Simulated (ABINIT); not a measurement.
Wanted: the native input for an ABINIT 10.8.3 (patched build) run.

| Quantity | Value |
| --- | --- |
| Task | single point |
| Functional | PBE |
| Potentials or basis | JTH PAW PBE v2.0 |
| Cutoff | 626 eV |
| k mesh | 7 × 7 × 6 |
| Occupations | gaussian, width 0.05 eV |
| Spin | collinear spin, ferromagnetic start |
| Starting moments | [4.0, 0.0] μB |
| Hubbard terms | Ho f U = 2 eV |
| Double counting (usepawu) | 1 |
| Fine-grid cutoff | 1224.51 eV |

HoO:

```
Ho O
1.0
     3.06403    0.00000    0.00000
    -1.53202    2.65353    0.00000
     0.00000    0.00000    2.99034
Ho O
1 1
Direct
  0.00000 0.00000 0.00000
  0.66667 0.33333 0.50000
```

The cell comes from a database or a generator and needn't be the stable form of this composition.

One way to write it, as run:

run.abi

```
# Pseudopotentials
pp_dirpath "./"
pseudos "Ho.GGA_PBE-JTH.xml, O.GGA_PBE-JTH.xml"

# Structure
acell 3*1.0
rprim
     5.7901776888     0.0000000000     0.0000000000
    -2.8950888444     5.0144409762     0.0000000000
     0.0000000000     0.0000000000     5.6509265486
ntypat 2
znucl 67 8
natom 2
typat 1 2
xred
     0.0000000000     0.0000000000     0.0000000000
     0.6666666667     0.3333333333     0.5000000000

# Plane-wave basis
ecut 625.861884 eV
pawecutdg 45.0
pawxcdev 0

# k points
kptopt 1
ngkpt 7 7 6
nshiftk 1
shiftk 0.0 0.0 0.0

# Exchange and correlation
ixc 11

# Bands and occupations
nband 22
occopt 7
tsmear 0.05 eV

# Spin
nsppol 2
spinat
     0.0000000000     0.0000000000     4.0000000000
     0.0000000000     0.0000000000     0.0000000000

# DFT+U
usepawu 1
lpawu 3 -1
upawu 2.0 0.0 eV
jpawu 0.0 0.0 eV

# SCF cycle
nstep 100
tolvrs 1.0e-9

# Output
iomode 3
prtwf 0
prtden 0
prteig 0
prtebands 0
```

Potentials or basis: JTH PAW PBE v2.0.

Run with:

```console
$ abinit run.abi > log 2>&1
```

Results of the run:

```
Pressure                                              : 41.8 GPa
Band gap on the k mesh                                : none (metal or under the smearing width)
Net moment                                            : 3.55 μB per cell
Site moments                                          : Ho +3.63; O -0.01 μB
Valence electrons inside the program's atomic spheres : Ho 19.05; O 4.61
```

Caveat: the magnetic or orbital state may not be the lowest; the pressure on the cell as given is tens of GPa; spin-orbit coupling is left out, which moves the levels of the heavy elements.

Run time: 2.1 min on 1 thread of Arm Neoverse V2 (shared host), peak memory 0.15 GiB.
